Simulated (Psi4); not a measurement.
# B2PLYP/def2-TZVP (density fitting, core potential, density fitting for correlation, sweep point 4) run of ClH2Sb (SMILES [Cl][SbH2])

What is the vertical electron affinity of ClH2Sb at B2PLYP/def2-TZVP (density fitting, core potential, density fitting for correlation, sweep point 4)? 

Program for the calculation: Psi4 1.11.

### 1 Starting point

ClH2Sb: 4 atoms, total charge 0, spin state singlet. SMILES: `[Cl][SbH2]`. The coordinates come from a PBE0-D4/def2-TZVP relaxation.

Bond lengths: Cl1–Sb2 2.356 Å, Sb2–H3 1.712 Å, Sb2–H4 1.713 Å. Angles: Cl1–Sb2–H3 94.4°, Cl1–Sb2–H4 94.4°, H3–Sb2–H4 90.3°.

### 2 A single-point energy at B2PLYP/def2-TZVP (density fitting, core potential, density fitting for correlation, sweep point 4)

Input file calc.inp:

```
memory 1600 MB

molecule system {
  Cl    -1.784500     0.288700    -0.631500
  Sb     0.502100    -0.275300    -0.577600
  H      0.379700    -1.183700     0.868900
  H      0.958300     1.110000     0.319900
  symmetry c1
}

set {
  basis                def2-TZVP
  puream               true
  scf_type             df
  num_frozen_docc      9
  dft_radial_points    50
  dft_spherical_points 194
}

E = energy("b2plyp")
```

On the command line:

```sh
$ psi4 -i calc.inp -o calc.out -n 1
```

calc.out:

```text
Psi4 1.11 release

   => Loading Basis Set <=

    Name: DEF2-TZVP
    Role: ORBITAL
    Keyword: BASIS

    !!!  WARNING: ECP capability is in beta. Please check occupations closely.  !!!

         ---------------------------------------------------------
                                   SCF
                              RKS Reference
                        1 Threads,   1525 MiB Core
         ---------------------------------------------------------

  ==> Geometry <==

    Molecular point group: c1
    Full point group: C1

    Geometry (in Angstrom), charge = 0, multiplicity = 1:

[... 157 lines left out ...]
   @DF-RKS iter   1:  -700.99864854745420   -1.56627e+00   6.51678e-03 DIIS/ADIIS
[... 4 lines left out ...]
   @DF-RKS iter   6:  -701.16973218490023   -1.71951e-06   5.52958e-06 DIIS
[... 36 lines left out ...]
  @DF-RKS Final Energy:  -701.16973235658463
[... 7 lines left out ...]
    Empirical Dispersion Energy =           0.0000000000000000
[... 18 lines left out ...]
 Dipole Z            :         -2.5046519            2.4579182           -0.0467337
[... 43 lines left out ...]
	 Correlation Energy        =      -0.6379389988302470 [Eh]
[... 9 lines left out ...]
	 SCS Total Energy          =    -701.7707071725008063 [Eh]
[... 2 lines left out ...]
    B2PLYP Energy Summary
    ---------------------
    DFT Reference Energy                  =  -701.1697323565846318
    Scaled MP2 Correlation                =    -0.1722435296841667
    @Final double-hybrid DFT total energy =  -701.3419758862687559

	total time  =          0 seconds =       0.00 minutes

    Psi4 run time: 0:00:01.64
```

Run time: 2.4 s. Hardware: 1 thread of Intel Xeon 6975P-C (Granite Rapids), shared host; peak memory 0.32 GiB.

### 3 The doublet anion, same level

Input file calc.dat:

```
memory 1600 mb

molecule {
  -1 2
  Cl    -1.784500     0.288700    -0.631500
  Sb     0.502100    -0.275300    -0.577600
  H      0.379700    -1.183700     0.868900
  H      0.958300     1.110000     0.319900
  symmetry c1
}

set {
  basis                def2-TZVP
  reference            uks
  puream               true
  scf_type             df
  num_frozen_docc      9
  dft_radial_points    50
  dft_spherical_points 194
  maxiter              150
}

energy('b2plyp')
print_variables()
```

On the command line:

```sh
$ psi4 -n 1 calc.dat calc.out
```

calc.out:

```text
Psi4 1.11 release

   => Loading Basis Set <=

    Name: DEF2-TZVP
    Role: ORBITAL
    Keyword: BASIS

    !!!  WARNING: ECP capability is in beta. Please check occupations closely.  !!!

         ---------------------------------------------------------
                                   SCF
                              UKS Reference
                        1 Threads,   1525 MiB Core
         ---------------------------------------------------------

  ==> Geometry <==

    Molecular point group: c1
    Full point group: C1

    Geometry (in Angstrom), charge = -1, multiplicity = 2:

[... 157 lines left out ...]
   @DF-UKS iter   1:  -700.81463780637216   -1.38226e+00   8.20399e-03 DIIS/ADIIS
[... 5 lines left out ...]
   @DF-UKS iter   7:  -701.15447935087150   -2.61935e-06   6.32152e-06 DIIS
[... 13 lines left out ...]
   @S^2 Observed:                7.547183659E-01
[... 55 lines left out ...]
    One-Electron Energy =               -1281.8342210852717926
[... 28 lines left out ...]
 Dipole X            :         33.2829772          -32.8013427            0.4816345
[... 35 lines left out ...]
	 Opposite-Spin Energy      =      -0.4589710027962151 [Eh]
[... 10 lines left out ...]
	 SCS Total Energy          =    -701.7724613933272622 [Eh]
[... 31 lines left out ...]
  "SCF TOTAL ENERGY"                       =>    -701.154480010714
[... 5 lines left out ...]
  Array Variable Map:
  ----------------------------------------------------------------------------
  "CURRENT DIPOLE"                         =>       0.481634501767 ... -0.236711592264 1 by 3
  "SCF DIPOLE"                             =>       0.481634501767 ... -0.236711592264 1 by 3
  "SCF TOTAL ENERGIES"                     =>    -699.432377010316 ... -701.154480010714 1 by 10

    Psi4 run time: 0:00:02.23
```

Wall time 3 s (1 thread of Intel Xeon 6975P-C (Granite Rapids), shared host); peak memory 0.32 GiB.

### 4 Results

At B2PLYP/def2-TZVP (density fitting, core potential, density fitting for correlation, sweep point 4), 9 core orbitals frozen:

```
                                                               quantity          value
                                           singlet ClH2Sb: total energy  -701.34198 Eh
                      singlet ClH2Sb: HOMO energy (SCF part's orbitals)       -8.60 eV
                      singlet ClH2Sb: LUMO energy (SCF part's orbitals)       -0.57 eV
                    singlet ClH2Sb: HOMO–LUMO gap (SCF part's orbitals)        8.03 eV
                                            doublet anion: total energy  -701.33285 Eh
doublet anion: HOMO energy (SCF part's orbitals) (highest over α and β)        1.41 eV
 doublet anion: LUMO energy (SCF part's orbitals) (lowest over α and β)        5.32 eV
                                                    doublet anion: ⟨S²⟩          0.755
                      vertical electron affinity (to the doublet anion)      -0.248 eV
```

**Reading.** The anion lies 0.25 eV (24.0 kJ/mol) above the neutral: the electron isn't bound at this level, and such a value depends on the basis. Without diffuse functions anions come out too high. The HOMO of this anion lies above zero, so its frontier levels hang on the basis. The HOMO (doublet anion) lies at positive energy, 1.41 eV: either the electron is unbound or self-interaction and a compact basis push the level up; values depend on the basis.
